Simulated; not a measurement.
# HSE06/STO-3G run of GeF2 (SMILES [F][Ge][F])

What is the electronic atomisation energy of GeF2 at HSE06/STO-3G? 

Program for the calculation: unnamed code.

50 further runs of the same task are left out: 17 that didn't finish, 33 set aside as unsound or not needed.

## Step 1: The system as given

GeF2 has 3 atoms, charge 0, and is taken as a singlet. As SMILES, `[F][Ge][F]`. The shape comes from GFN2-xTB, which is rough for such elements, and wasn't checked as a minimum.

Bond lengths: Ge1–F2 1.800 Å, Ge1–F3 1.798 Å. Angles: F2–Ge1–F3 94.7°.

## Step 2: The energy at HSE06/STO-3G

input.yaml reads:

```yaml
crystal:
  periodic: [false, false, false]
  atoms:
    - symbol: Ge
      position_ang: [0.004500, -0.007920, -0.812340]
    - symbol: F
      position_ang: [1.320810, -0.018750, 0.415140]
    - symbol: F
      position_ang: [-1.325320, 0.026670, 0.397200]
basis:
  gaussian:
    orbitals: STO-3G
hamiltonian:
  xc: hse06
accuracy: high
```

The run is started by

```sh
$ dft run input.yaml --threads 1 --pin off --max-ram 2610MiB --events-out events.jsonl --progress --plain --runs-dir runs
```

The log of the run:

```text
Warning: RAYON_NUM_THREADS=1 ignored (pool sized by the plan → 1); use --threads N
Functional definition: HSE06
  name "HSE06"
  parameter a = 0.25
  parameter omega = 0.11/bohr
  exchange = pbe_x - a*pbe_x_sr(omega) + a*exact_x_sr(omega)
  correlation = pbe_c
423 factors; integrals over basis functions are off by at most 4.6e-9 eV
43 factors; integrals over basis functions are off by at most 1.5e-9 eV
mean field evaluation 1: about -61208.1842 eV, gradient 2.1e1 eV
mean field evaluation 2: about -61199.5829 eV, gradient 5.5e1 eV
mean field evaluation 4: about -61210.2691 eV, gradient 8.9e-1 eV
mean field evaluation 8: about -61210.2601 eV, gradient 2.6e-2 eV
mean field evaluation 16: about -61210.2601 eV, gradient 8.0e-8 eV
mean field -61210.26006538 eV, -2249.4355675982 hartree, gradient 5.5e-8 eV, S^2 0.000000; 0 other end points of the search recorded, 0 dependent functions left out
reference -61210.26006669 eV, -2249.4355676464 hartree; 25, 25 occupied and 3, 3 virtual orbitals, 423 factors
Total energy: -61210.26006669 eV, -2249.4355676464 hartree
```

Run time: 1.6 s. Hardware: 1 thread of Arm Neoverse V1, shared host; peak memory 0.095 GiB.

## Step 3: The F atom

input.yaml reads:

```yaml
crystal:
  periodic: [false, false, false]
  atoms:
    - {symbol: F, position_ang: [0.000000, 0.000000, 0.000000]}
basis:
  gaussian:
    orbitals: STO-3G
magnetization:
  spin_polarized: true
  initial_magnetization: 1
hamiltonian:
  xc: hse06
accuracy: high
```

Run the same way, it converges to -98.19947 Eh (log not shown).

## Step 4: The Ge atom, same level

in.yaml reads:

```yaml
crystal:
  periodic: [false, false, false]
  atoms:
    - {symbol: Ge, position_ang: [0.000000, 0.000000, 0.000000]}
basis:
  gaussian: {orbitals: STO-3G}
hamiltonian: {xc: hse06}
accuracy: high
total_charge: 0
magnetization: {spin_polarized: true, initial_magnetization: 2}
```

Run the same way, it converges to -2052.64695 Eh (log not shown).

## Step 5: What came out

Level: HSE06/STO-3G.

```
                     quantity           value
       molecule: total energy  -2249.43557 Eh
         F atom: total energy    -98.19947 Eh
                 F atom: ⟨S²⟩           0.750
        Ge atom: total energy  -2052.64695 Eh
                Ge atom: ⟨S²⟩           2.185
electronic atomisation energy       10.603 eV
```

**Reading.** Taking the molecule apart into free atoms costs 10.60 eV (1023 kJ/mol), before zero-point energy and without spin-orbit coupling. In a minimal basis such a difference can be off by several eV, whatever the method. ⟨S²⟩ (Ge atom) is 2.19 where a pure triplet has 2.00: the reference is spin-contaminated.
